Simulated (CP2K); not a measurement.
# C3H10BO− (SMILES CC[BH2-]OC): levels of theory compared

Wanted: a comparison of 3 runs (AM1, GFN2-xTB, PM3) of C3H10BO−. 

The calculation is run with CP2K 2026.2.

3 further runs of the same task are left out: 2 that didn't finish, 1 set aside as unsound or not needed.

**1. The structure to begin with**

C3H10BO− has 15 atoms, charge -1, and is taken as a singlet. As SMILES, `CC[BH2-]OC`. The shape is that of a GFN2-xTB optimisation. This is one conformer, not always the lowest.

Bond lengths: C1–C2 1.524 Å, C2–B3 1.661 Å, B3–O4 1.528 Å, O4–C5 1.367 Å, C1–H6 1.099 Å, C1–H7 1.090 Å, C1–H8 1.090 Å, C2–H9 1.098 Å, C2–H10 1.097 Å, B3–H11 1.232 Å, B3–H12 1.213 Å, C5–H13 1.107 Å, C5–H14 1.104 Å, C5–H15 1.109 Å. Some angles: C1–C2–B3 112.7°, C2–B3–O4 111.3°, B3–O4–C5 115.2°, C1–C2–H9 107.9°, C1–C2–H10 108.4°, B3–C2–H9 111.1°, B3–C2–H10 110.2°, C2–C1–H6 112.8°, C2–C1–H7 110.0°, C2–C1–H8 110.0°.

**2. Energy and forces at AM1 (run 1)**

Contents of molecule.xyz:

```xyz
15

C     -1.644710     0.670980     1.349630
C     -0.838910     0.389000     0.086790
B      0.239920    -0.858800     0.280140
O      0.923390    -1.212250    -1.039880
C      1.790970    -0.269150    -1.515710
H     -2.354590     1.500330     1.225820
H     -0.973490     0.920450     2.171850
H     -2.207270    -0.216250     1.639740
H     -0.323760     1.315120    -0.198960
H     -1.538070     0.162220    -0.727640
H      1.097170    -0.544100     1.107800
H     -0.335140    -1.872290     0.618070
H      2.518970     0.061630    -0.749630
H      2.361550    -0.691650    -2.361440
H      1.283980     0.644750    -1.886580
```

Contents of cp2k_ase.py:

```python
import numpy as np
from ase.io import read
from ase.calculators.cp2k import CP2K

atoms = read("molecule.xyz")
atoms.set_cell([20.9, 19.4, 20.5])
atoms.center()
inp = """
&FORCE_EVAL
 METHOD QUICKSTEP
 &DFT
  CHARGE -1
  MULTIPLICITY 1
  &QS
   METHOD AM1
   EPS_DEFAULT 1.0E-10
   &SE
    &COULOMB
     CUTOFF [angstrom] 50
     RC_RANGE [angstrom] 0
    &END COULOMB
    &EXCHANGE
     CUTOFF [angstrom] 50
     RC_RANGE [angstrom] 0
    &END EXCHANGE
   &END SE
  &END QS
  &POISSON
   PERIODIC NONE
   POISSON_SOLVER ANALYTIC
  &END POISSON
  &SCF
   SCF_GUESS ATOMIC
   EPS_SCF 1.0E-07
   MAX_SCF 100
   &DIAGONALIZATION
    ALGORITHM STANDARD
   &END DIAGONALIZATION
   &MIXING
    METHOD DIRECT_P_MIXING
    ALPHA 0.4
   &END MIXING
  &END SCF
  # extra output
  &PRINT
   &MOMENTS
    PERIODIC F
    REFERENCE COM
    MAX_MOMENT 1
   &END MOMENTS
   &MO ON
    ENERGIES T
    OCCUPATION_NUMBERS T
    NDIGITS 6
    &EACH
     QS_SCF 0
    &END EACH
    ADD_LAST NUMERIC
   &END MO
   &HIRSHFELD OFF
   &END HIRSHFELD
  &END PRINT
 &END DFT
 &SUBSYS
 &END SUBSYS
&END FORCE_EVAL
"""
calculator = CP2K(command="cp2k.psmp -s", label="qs", inp=inp, basis_set=None, basis_set_file=None, potential_file=None, pseudo_potential=None, xc=None, cutoff=None, max_scf=None, charge=None, uks=False,
            force_eval_method=None, print_level="LOW", poisson_solver=None, stress_tensor=False)
atoms.calc = calculator
print("E / eV:", round(atoms.get_potential_energy(), 6))
forces = atoms.get_forces()
print(np.array2string(forces, precision=5, suppress_small=True))
print("largest force / (eV/A): %.4f" % np.linalg.norm(forces, axis=1).max())
```

Command:

```bash
$ OMP_NUM_THREADS=1 python cp2k_ase.py
```

Log:

```text
E / eV: -913.690104
[[ 0.87963 -0.40879 -1.15077]
 [ 0.71632 -1.31226  1.14965]
 [-0.81097  1.74577  0.03083]
 [-1.25221 -0.85502  0.71712]
 [ 0.36799  0.72601  0.13924]
 [-0.42096  0.56169 -0.23392]
 [ 0.64968  0.26328  0.72301]
 [-0.54163 -0.83739  0.21506]
 [ 0.61792  0.31657 -0.13161]
 [-0.2333  -0.4464  -0.46406]
 [-0.35556 -0.03563 -0.47634]
 [ 0.05801  0.07508 -0.27254]
 [ 0.46914  0.19652  0.50485]
 [ 0.27851 -0.47279 -0.55917]
 [-0.42256  0.48336 -0.19136]]
largest force / (eV/A): 1.9252
```

qs.out:

```text
CP2K| version string:                                       CP2K version 2026.2
 CP2K| Input file name                                                    qs.inp

[... 19 lines left out ...]
 *** WARNING in qs_kind_types.F:2264 :: Information provided in the input ***
[... 5 lines left out ...]
 *** WARNING in qs_kind_types.F:2264 :: Information provided in the input ***
[... 74 lines left out ...]
  *** SCF run converged in    17 steps ***
[... 9 lines left out ...]
  Heat of formation [kcal/mol]:                               -96.14863043302938
[... 13 lines left out ...]
 SE_DIPOLE| Moment [a.u.]           0.25186105      -1.13552993       0.32135493
[... 1 line left out ...]
 SE_DIPOLE| Derivative [a.u.]       0.00000000       0.00000000       0.00000000
[... 27 lines left out ...]
 -------------------------------------------------------------------------------
```

Run time: 1.4 s. Hardware: 1 thread of Intel Xeon 6975P-C (Granite Rapids), shared host; peak memory 0.18 GiB.

**3. Energy and gradient at GFN2-xTB (run 2)**

Contents of job.inp:

```
&FORCE_EVAL
    METHOD QUICKSTEP
    &DFT
        CHARGE -1
        MULTIPLICITY 1
        ! Quickstep
        &QS
            METHOD XTB
            EPS_DEFAULT 1.0E-10
            &XTB
                GFN_TYPE TBLITE
                &TBLITE
                    METHOD GFN2
                &END TBLITE
                CHECK_ATOMIC_CHARGES F
            &END XTB
        &END QS
        ! isolated system
        &POISSON
            PERIODIC NONE
            POISSON_SOLVER ANALYTIC
        &END POISSON
        ! self-consistent field
        &SCF
            SCF_GUESS ATOMIC
            EPS_SCF 1.0E-06
            MAX_SCF 150
            ADDED_MOS 8
            &DIAGONALIZATION
                ALGORITHM STANDARD
            &END DIAGONALIZATION
            &MIXING
                METHOD DIRECT_P_MIXING
                ALPHA 0.4
            &END MIXING
            &SMEAR ON
                METHOD FERMI_DIRAC
                ELECTRONIC_TEMPERATURE [K] 300
            &END SMEAR
        &END SCF
        &PRINT
            &MOMENTS
                PERIODIC F
                REFERENCE COM
                MAX_MOMENT 1
            &END MOMENTS
            &MO ON
                ENERGIES T
                OCCUPATION_NUMBERS T
                NDIGITS 6
                &EACH
                    QS_SCF 0
                &END EACH
                ADD_LAST NUMERIC
            &END MO
            &HIRSHFELD OFF
            &END HIRSHFELD
        &END PRINT
    &END DFT
    &SUBSYS
        ! box in angstrom
        &CELL
            ABC [angstrom] 14.9 13.4 14.5
            PERIODIC NONE
        &END CELL
        &COORD
            C     -1.644710     0.670980     1.349630
            C     -0.838910     0.389000     0.086790
            B      0.239920    -0.858800     0.280140
            O      0.923390    -1.212250    -1.039880
            C      1.790970    -0.269150    -1.515710
            H     -2.354590     1.500330     1.225820
            H     -0.973490     0.920450     2.171850
            H     -2.207270    -0.216250     1.639740
            H     -0.323760     1.315120    -0.198960
            H     -1.538070     0.162220    -0.727640
            H      1.097170    -0.544100     1.107800
            H     -0.335140    -1.872290     0.618070
            H      2.518970     0.061630    -0.749630
            H      2.361550    -0.691650    -2.361440
            H      1.283980     0.644750    -1.886580
        &END COORD
        &TOPOLOGY
            &CENTER_COORDINATES
            &END CENTER_COORDINATES
        &END TOPOLOGY
    &END SUBSYS
    ! extra output
    &PRINT
        &FORCES ON
        &END FORCES
    &END PRINT
&END FORCE_EVAL

&GLOBAL
    PROJECT_NAME job
    RUN_TYPE ENERGY_FORCE
    PRINT_LEVEL MEDIUM
&END GLOBAL
```

Command:

```bash
$ OMP_NUM_THREADS=1 cp2k.psmp job.inp > job.out
```

Log:

```text
CP2K| version string:                                       CP2K version 2026.2
[...]
 GLOBAL| Method name                                                        CP2K
[...]
 GLOBAL| Run type                                                   ENERGY_FORCE
[...]
                             - Atoms:                                         15
[...]
                             - Spherical basis functions:                     30
[...]
 Number of electrons:                                                         32
[...]
  *** SCF run converged in    13 steps ***
[...]
  Fermi energy:                                                 0.23730807144473
[...]
 TB_DIPOLE| Moment [Debye]         -0.48216626       2.11494990      -0.77301758
 TB_DIPOLE| Derivative [a.u.]       0.00000000       0.00000000       0.00000000
[...]
 ENERGY| Total FORCE_EVAL ( QS ) energy [hartree]            -17.029766850640375
 FORCES| Atomic forces [hartree/bohr]
 FORCES|   Atom     x               y               z               |f|
 FORCES|      1 -1.70985153E-05  4.45690422E-05  9.45160066E-06   4.86630404E-05
 FORCES|      2 -1.79752166E-04  1.36737014E-06 -4.82341981E-05   1.86116223E-04
 FORCES|      3  5.05618538E-05 -2.98342353E-04 -2.91236033E-04   4.19979865E-04
 FORCES|      4 -1.60544855E-04  1.50325007E-05  3.51862548E-04   3.87050229E-04
 FORCES|      5 -1.23313052E-04 -2.10257514E-04 -1.35774461E-04   2.79014400E-04
 FORCES|      6  3.60154593E-05 -6.93935924E-05  1.46552671E-05   7.95447096E-05
 FORCES|      7 -1.27428732E-04 -6.16749960E-05 -6.57764500E-05   1.56103902E-04
 FORCES|      8  7.76772504E-05  5.99801079E-05  3.32779051E-05   1.03628121E-04
 FORCES|      9  1.99672208E-05  2.41412045E-05  3.43032883E-05   4.64564662E-05
 FORCES|     10  8.31128067E-05  7.68784980E-05  8.04465187E-05   1.38887309E-04
 FORCES|     11  3.52286162E-05  4.87257963E-05  6.97121926E-05   9.20600262E-05
 FORCES|     12  5.43677439E-05  1.47354096E-04 -8.66713342E-05   1.79390639E-04
 FORCES|     13  2.44466035E-04  2.47711007E-04  1.85785474E-04   3.94513153E-04
[...]
```

Wall time 0.92 s (1 thread of Intel Xeon 6975P-C (Granite Rapids), shared host); peak memory 0.18 GiB.

**4. The energy at PM3 (run 3)**

molecule.xyz is that of step 2.

Contents of mol.inp:

```
&GLOBAL
  PROJECT_NAME mol
  RUN_TYPE ENERGY
  PRINT_LEVEL MEDIUM
&END GLOBAL

&FORCE_EVAL
  METHOD QS
  &DFT
    CHARGE -1
    MULTIPLICITY 1
    ! Quickstep
    &QS
      METHOD PM3
      EPS_DEFAULT 1.0E-10
      &SE
        &COULOMB
          CUTOFF [angstrom] 50
          RC_RANGE [angstrom] 0
        &END COULOMB
        &EXCHANGE
          CUTOFF [angstrom] 50
          RC_RANGE [angstrom] 0
        &END EXCHANGE
      &END SE
    &END QS
    &POISSON
      PERIODIC NONE
      POISSON_SOLVER ANALYTIC
    &END POISSON
    ! self-consistent field
    &SCF
      SCF_GUESS ATOMIC
      EPS_SCF 1.0E-07
      MAX_SCF 150
      ADDED_MOS 4
      &DIAGONALIZATION
        ALGORITHM STANDARD
      &END DIAGONALIZATION
      &MIXING
        METHOD DIRECT_P_MIXING
        ALPHA 0.4
      &END MIXING
    &END SCF
    ! extra output
    &PRINT
      &MOMENTS
        PERIODIC F
        REFERENCE COM
        MAX_MOMENT 1
      &END MOMENTS
      &MO ON
        ENERGIES T
        OCCUPATION_NUMBERS T
        NDIGITS 6
        &EACH
          QS_SCF 0
        &END EACH
        ADD_LAST NUMERIC
      &END MO
      &HIRSHFELD OFF
      &END HIRSHFELD
    &END PRINT
  &END DFT
  &SUBSYS
    ! vacuum box
    &CELL
      ABC [angstrom] 20.9 19.4 20.5
      PERIODIC NONE
    &END CELL
    &TOPOLOGY
      COORD_FILE_NAME molecule.xyz
      COORD_FILE_FORMAT XYZ
      &CENTER_COORDINATES
      &END CENTER_COORDINATES
    &END TOPOLOGY
  &END SUBSYS
&END FORCE_EVAL
```

Command:

```bash
$ OMP_NUM_THREADS=1 cp2k.psmp -i mol.inp > mol.out 2>&1
```

Log:

```text
CP2K| version string:                                       CP2K version 2026.2
[...]
 GLOBAL| Method name                                                        CP2K
[...]
 GLOBAL| Run type                                                         ENERGY
[...]
                             - Atoms:                                         15
[...]
                             - Spherical basis functions:                     30
[...]
 Number of electrons:                                                         32
[...]
     1 P_Mix/Diag. 0.40E+00    0.0     0.74099023       -23.2767931320 -2.33E+01
[...]
    20 DIIS/Diag.  0.32E-07    0.0     0.00000006       -31.7336976999 -9.95E-14
  *** SCF run converged in    20 steps ***
  Core-core repulsion energy [eV]:                           2354.43967094874915
  Core Hamiltonian energy [eV]:                             -1323.26238395252358
  Two-electron integral energy [eV]:                        -3789.39023259168061
  Electronic energy [eV]:                                   -3217.95750024836389
  Total energy [eV]:                                         -863.51782929961473
  Atomic reference energy [eV]:                               859.16726881856221
  Heat of formation [kcal/mol]:                              -100.32631601771827
[...]
 SE_DIPOLE| Moment [Debye]          0.71098813      -2.90731722       0.62089067
 SE_DIPOLE| Derivative [a.u.]       0.00000000       0.00000000       0.00000000
 ENERGY| Total FORCE_EVAL ( QS ) energy [hartree]            -31.733697699889646
[...]
```

Wall time 0.93 s (1 thread of Intel Xeon 6975P-C (Granite Rapids), shared host); peak memory 0.19 GiB.

**5. Overview of the runs**

```
run     level  SCF convergence threshold  iteration cap  energy (Eh)  HOMO energy (eV)  heat of formation (kcal/mol)  wall time
  1       AM1                      1e-07            100   -33.577495             -3.89                         -96.1      1.4 s
  2  GFN2-xTB                      1e-06            150   -17.029767             -4.13                             –     0.92 s
  3       PM3                      1e-07            150   -31.733698             -3.88                        -100.3     0.93 s
```

**6. Results**

```
                quantity            value
     run 3: total energy     -31.73370 Eh
      run 3: HOMO energy         -3.88 eV
      run 3: LUMO energy          8.29 eV
    run 3: HOMO–LUMO gap         12.17 eV
run 3: heat of formation  -100.3 kcal/mol
```

**Reading.** Force-field and semi-empirical energies have zeros of their own, so their totals don't compare. All runs together took 3.2 s, the longest 1.4 s.
